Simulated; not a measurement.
# C2H5BClN: harmonic frequencies at the relaxed geometry

At which frequencies does C2H5BClN vibrate? A script is to give harmonic frequencies at the relaxed geometry; the system is C2H5BClN.

All numbers are computed with an electronic-structure code through its Python package. Level of theory: PBE/def2-SVP.

### Step 1. The system

Bond lengths: C1–C2 1.463 Å, C2–N3 1.157 Å, N3–B4 1.486 Å, B4–Cl5 1.853 Å, C1–H6 1.109 Å, C1–H7 1.109 Å, C1–H8 1.109 Å, B4–H9 1.191 Å, B4–H10 1.191 Å. Angles: C1–C2–N3 180.0°, C2–C1–H6 109.5°, C2–C1–H7 109.5°, C2–C1–H8 109.5°, H6–C1–H7 109.5°, H6–C1–H8 109.5°, H7–C1–H8 109.5°, C2–N3–B4 180.0°, N3–B4–Cl5 109.5°, N3–B4–H9 109.5°, N3–B4–H10 109.5°, Cl5–B4–H9 109.5°, Cl5–B4–H10 109.5°, H9–B4–H10 109.5°.

No structure file is read: the coordinates are typed or built in the script.

### Step 2. Script

The input, c2h5bcln_freq.py:

```python
"""Vibrations of C2H5BClN."""

import dft as az
from ase import Atoms
from ase.thermochemistry import IdealGasThermo
import numpy as np

system = (
    az.Crystal.molecule()
    .atom("C", (2.0739, 0.1697, -0.0657))
    .atom("C", (0.6166, 0.0434, -0.0628))
    .atom("N", (-0.5363, -0.0565, -0.0603))
    .atom("B", (-2.0164, -0.1848, -0.0575))
    .atom("Cl", (-2.6539, 0.0418, 1.6675))
    .atom("H", (2.3974, 0.7387, 0.8301))
    .atom("H", (2.3967, 0.7064, -0.9813))
    .atom("H", (2.5326, -0.8403, -0.0478))
    .atom("H", (-2.3221, -1.2654, -0.4548))
    .atom("H", (-2.4884, 0.6471, -0.7675))
)

setup = system.calculation()
setup = setup.basis(gaussian="def2-SVP")
setup = setup.functional("PBE")
symbols = [site.symbol for site in system.cartesian_sites]
start = np.array([site.position_ang for site in system.cartesian_sites], dtype=float)
data = setup.relax(force_tolerance=0.003).run().report
end = np.array(data["positions_ang"])

print("final positions (A) and the move of each atom")
for symbol, xyz, old in zip(symbols, end, start):
    print(f"{symbol:2s} {xyz[0]:10.5f} {xyz[1]:10.5f} {xyz[2]:10.5f}   {np.linalg.norm(xyz - old):7.4f}")

# same settings at the minimum
minimum = az.Crystal.molecule()
for symbol, xyz in zip(symbols, end):
    minimum = minimum.atom(symbol, xyz.tolist())
vibrating = (
    minimum.calculation()
    .basis(gaussian="def2-SVP")
    .functional("PBE")
    .phonons(temperatures=(298.15, 498.15, 100))
)
vib = vibrating.run().report["vibrations"]
sums = vib["harmonic_sums"]
modes = [m["omega_inv_cm"] for m in sums["modes_at_gamma"] if m["rigid_motion"] == "no"]
print("frequencies (1/cm):", " ".join(f"{w:.0f}" for w in modes))
print("imaginary modes:", sum(w < 0 for w in modes), " zero-point energy:", round(sums["zero_point_energy_ev"], 4), "eV")
# rigid rotor and ideal gas, symmetry number taken as one
gas = IdealGasThermo(vib_energies=[w / 8065.544 for w in modes if w > 0], geometry="linear" if len(modes) == 3 * len(symbols) - 5 else "nonlinear",
                     atoms=Atoms(symbols, positions=end), symmetrynumber=1, spin=0.0)
print(f"H(298 K) - E = {gas.get_enthalpy(298.15, verbose=False):.4f} eV")
print(f"S(298 K, 1 bar) = {96485.33 * gas.get_entropy(298.15, 1e5, verbose=False):.1f} J/(mol K) with symmetry number 1")

# all hydrogen replaced by deuterium
heavier = vibrating.phonons(masses={"H": 2.014102}).run().report["vibrations"]["harmonic_sums"]
print("deuterated (1/cm):", " ".join(f"{m['omega_inv_cm']:.0f}" for m in heavier["modes_at_gamma"] if m["rigid_motion"] == "no"))
print("zero-point energy falls by", round(sums["zero_point_energy_ev"] - heavier["zero_point_energy_ev"], 4), "eV")
```

### Step 3. The calls as engine input

The engine receives this input (first run):

```yaml
crystal:
  periodic: [false, false, false]
  atoms:
    - { symbol: C, position_ang: [2.0739, 0.1697, -0.0657] }
    - { symbol: C, position_ang: [0.6166, 0.0434, -0.0628] }
    - { symbol: "N", position_ang: [-0.5363, -0.0565, -0.0603] }
    - { symbol: B, position_ang: [-2.0164, -0.1848, -0.0575] }
    - { symbol: Cl, position_ang: [-2.6539, 0.0418, 1.6675] }
    - { symbol: H, position_ang: [2.3974, 0.7387, 0.8301] }
    - { symbol: H, position_ang: [2.3967, 0.7064, -0.9813] }
    - { symbol: H, position_ang: [2.5326, -0.8403, -0.0478] }
    - { symbol: H, position_ang: [-2.3221, -1.2654, -0.4548] }
    - { symbol: H, position_ang: [-2.4884, 0.6471, -0.7675] }
basis:
  gaussian:
    orbitals: def2-SVP
hamiltonian:
  xc: pbe
relax:
  f_tol: 0.003
```

### Step 4. Running it

Started as:

```sh
python c2h5bcln_freq.py
```

The program printed:

```text
final positions (A) and the move of each atom
C     2.06252    0.16966   -0.06333    0.0116
C     0.62021    0.03178   -0.08182    0.0226
N    -0.53935   -0.07589   -0.08623    0.0325
B    -2.07476   -0.20517   -0.04891    0.0624
Cl   -2.60825    0.27281    1.66930    0.2355
H     2.39151    0.50617    0.94076    0.2576
H     2.38904    0.91769   -0.81366    0.2698
H     2.54667   -0.80185   -0.28901    0.2447
H    -2.30442   -1.38224   -0.31475    0.1832
H    -2.48306    0.56716   -0.91245    0.1656
frequencies (1/cm): 30 85 161 275 390 455 619 674 760 926 987 990 1008 1062 1086 1330 1377 1380 2357 2426 2475 2981 3080 3080
imaginary modes: 0  zero-point energy: 1.8592 eV
H(298 K) - E = 2.0683 eV
S(298 K, 1 bar) = 348.6 J/(mol K) with symmetry number 1
deuterated (1/cm): 22 79 139 257 352 434 575 603 619 711 794 802 810 841 898 988 990 1117 1756 1847 2142 2283 2283 2360
zero-point energy falls by 0.39 eV
```

It took 4.9 min on 1 thread of Arm Neoverse V1, shared host; peak memory 0.27 GiB.

### Step 5. Inputs of later runs

The engine's inputs for the other runs:

Run 2, against run 1:

```diff
@@ -4,10 +4,10 @@
-    - { symbol: C, position_ang: [2.0739, 0.1697, -0.0657] }
-    - { symbol: C, position_ang: [0.6166, 0.0434, -0.0628] }
-    - { symbol: "N", position_ang: [-0.5363, -0.0565, -0.0603] }
-    - { symbol: B, position_ang: [-2.0164, -0.1848, -0.0575] }
-    - { symbol: Cl, position_ang: [-2.6539, 0.0418, 1.6675] }
-    - { symbol: H, position_ang: [2.3974, 0.7387, 0.8301] }
-    - { symbol: H, position_ang: [2.3967, 0.7064, -0.9813] }
-    - { symbol: H, position_ang: [2.5326, -0.8403, -0.0478] }
-    - { symbol: H, position_ang: [-2.3221, -1.2654, -0.4548] }
-    - { symbol: H, position_ang: [-2.4884, 0.6471, -0.7675] }
+    - { symbol: C, position_ang: [2.0625182290469213, 0.16965728626765136, -0.06332981352687003] }
+    - { symbol: C, position_ang: [0.6202145466263147, 0.0317800268369379, -0.0818228408833496] }
+    - { symbol: "N", position_ang: [-0.5393543470417622, -0.07589001972385026, -0.08622590588950911] }
+    - { symbol: B, position_ang: [-2.074762658574653, -0.20517152241422798, -0.04890567788502873] }
+    - { symbol: Cl, position_ang: [-2.608248919730417, 0.2728099478052579, 1.6692955649071874] }
+    - { symbol: H, position_ang: [2.391506966924856, 0.5061658151595729, 0.9407572894933484] }
+    - { symbol: H, position_ang: [2.389036015247603, 0.9176856241956208, -0.8136591845575776] }
+    - { symbol: H, position_ang: [2.5466666994563036, -0.8018506378849157, -0.28901000597671855] }
+    - { symbol: H, position_ang: [-2.3044176857217895, -1.3822434101267962, -0.3147476175801034] }
+    - { symbol: H, position_ang: [-2.4830588462333747, 0.5671568898847492, -0.9124518081013788] }
@@ -19,2 +19,5 @@
-relax:
-  f_tol: 0.003
+phonons:
+  temperatures:
+    t_min: 298.15
+    t_max: 498.15
+    t_step: 100.0
```

Run 3, against run 1:

```diff
@@ -4,10 +4,10 @@
-    - { symbol: C, position_ang: [2.0739, 0.1697, -0.0657] }
-    - { symbol: C, position_ang: [0.6166, 0.0434, -0.0628] }
-    - { symbol: "N", position_ang: [-0.5363, -0.0565, -0.0603] }
-    - { symbol: B, position_ang: [-2.0164, -0.1848, -0.0575] }
-    - { symbol: Cl, position_ang: [-2.6539, 0.0418, 1.6675] }
-    - { symbol: H, position_ang: [2.3974, 0.7387, 0.8301] }
-    - { symbol: H, position_ang: [2.3967, 0.7064, -0.9813] }
-    - { symbol: H, position_ang: [2.5326, -0.8403, -0.0478] }
-    - { symbol: H, position_ang: [-2.3221, -1.2654, -0.4548] }
-    - { symbol: H, position_ang: [-2.4884, 0.6471, -0.7675] }
+    - { symbol: C, position_ang: [2.0625182290469213, 0.16965728626765136, -0.06332981352687003] }
+    - { symbol: C, position_ang: [0.6202145466263147, 0.0317800268369379, -0.0818228408833496] }
+    - { symbol: "N", position_ang: [-0.5393543470417622, -0.07589001972385026, -0.08622590588950911] }
+    - { symbol: B, position_ang: [-2.074762658574653, -0.20517152241422798, -0.04890567788502873] }
+    - { symbol: Cl, position_ang: [-2.608248919730417, 0.2728099478052579, 1.6692955649071874] }
+    - { symbol: H, position_ang: [2.391506966924856, 0.5061658151595729, 0.9407572894933484] }
+    - { symbol: H, position_ang: [2.389036015247603, 0.9176856241956208, -0.8136591845575776] }
+    - { symbol: H, position_ang: [2.5466666994563036, -0.8018506378849157, -0.28901000597671855] }
+    - { symbol: H, position_ang: [-2.3044176857217895, -1.3822434101267962, -0.3147476175801034] }
+    - { symbol: H, position_ang: [-2.4830588462333747, 0.5671568898847492, -0.9124518081013788] }
@@ -19,2 +19,7 @@
-relax:
-  f_tol: 0.003
+phonons:
+  temperatures:
+    t_min: 298.15
+    t_max: 498.15
+    t_step: 100.0
+  masses:
+    - { species: H, mass: 2.014102 }
```

Lines on the test bed's own set-up are left out of the output.

A comment line of the script is reworded here; the code is as run.

### Step 6. The engine's runs

From the records of these 3 runs:

```
run  kind of run  energy from run 2 (eV)  SCF cycles in all  CPU time (s)
  1   relaxation                  0.0000                182            78
  2      phonons                  0.0000                378           110
  3      phonons                  0.0000                378           110
```

### Step 7. The relaxation of run 1, step by step

Step by step:

```
step  energy from step 1 (eV)  largest force component (eV/Å)
   1                   0.0000                          1.3765
   2                  -0.0834                          0.6863
   3                  -0.0991                          0.1611
   4                  -0.0999                          0.0426
   5                  -0.1002                          0.0313
   6                  -0.1003                          0.0074
   7                  -0.1004                          0.0089
   8                  -0.1004                          0.0131
   9                  -0.1005                          0.0251
  10                  -0.1005                          0.0261
  11                  -0.1006                          0.0303
  12                  -0.1007                          0.0305
  13                  -0.1007                          0.0295
  14                  -0.1007                          0.0270
  15                  -0.1008                          0.0205
  16                  -0.1008                          0.0092
  17                  -0.1008                          0.0041
  18                  -0.1008                          0.0062
  19                  -0.1008                          0.0169
  20                  -0.1009                          0.0007
  21                  -0.1009                          0.0007
  22                  -0.1009                          0.0006
```

Step 1 is the start. Step 19 was tried and not accepted.

Before: Bond lengths: C1–C2 1.463 Å, C2–N3 1.157 Å, N3–B4 1.486 Å, B4–Cl5 1.853 Å, C1–H6 1.109 Å, C1–H7 1.109 Å, C1–H8 1.109 Å, B4–H9 1.191 Å, B4–H10 1.191 Å. Angles: C1–C2–N3 180.0°, C2–C1–H6 109.5°, C2–C1–H7 109.5°, C2–C1–H8 109.5°, H6–C1–H7 109.5°, H6–C1–H8 109.5°, H7–C1–H8 109.5°, C2–N3–B4 180.0°, N3–B4–Cl5 109.5°, N3–B4–H9 109.5°, N3–B4–H10 109.5°, Cl5–B4–H9 109.5°, Cl5–B4–H10 109.5°, H9–B4–H10 109.5°.

After: Bond lengths: C1–C2 1.449 Å, C2–N3 1.165 Å, N3–B4 1.541 Å, B4–Cl5 1.862 Å, C1–H6 1.109 Å, C1–H7 1.109 Å, C1–H8 1.109 Å, B4–H9 1.228 Å, B4–H10 1.228 Å. Angles: C1–C2–N3 179.5°, C2–C1–H6 109.6°, C2–C1–H7 110.4°, C2–C1–H8 110.4°, H6–C1–H7 108.7°, H6–C1–H8 108.7°, H7–C1–H8 109.0°, C2–N3–B4 178.3°, N3–B4–Cl5 106.6°, N3–B4–H9 105.2°, N3–B4–H10 105.2°, Cl5–B4–H9 113.1°, Cl5–B4–H10 113.1°, H9–B4–H10 112.8°.

### Step 8. Vibrations

Frequencies (cm⁻¹; negative: imaginary): 30, 85, 161, 275, 390, 455, 619, 674, 760, 926, 987, 990, 1008, 1062, 1086, 1330, 1377, 1380, 2357, 2426, 2475, 2981, 3080, 3080.

### Step 9. Results

| quantity | value |
| --- | --- |
| runs compared | 3 |
| highest frequency | 3080 cm⁻¹ |
| imaginary modes | 0 |
| zero-point energy | 1.859 eV |

**Reading.** Run 1: After 20 moves the largest shift is 0.270 Å, of atom 7 (H). All frequencies are real, so the geometry is a minimum. The values are harmonic; measured fundamentals also hold anharmonic shifts, mostly downward for stretches. The frequencies are harmonic and unscaled, in a modest basis. The result belongs to the one conformer reached from this start, and soft torsions count as harmonic oscillators. The entropy takes a symmetry number of 1; a symmetric molecule's is lower by R ln(sigma).
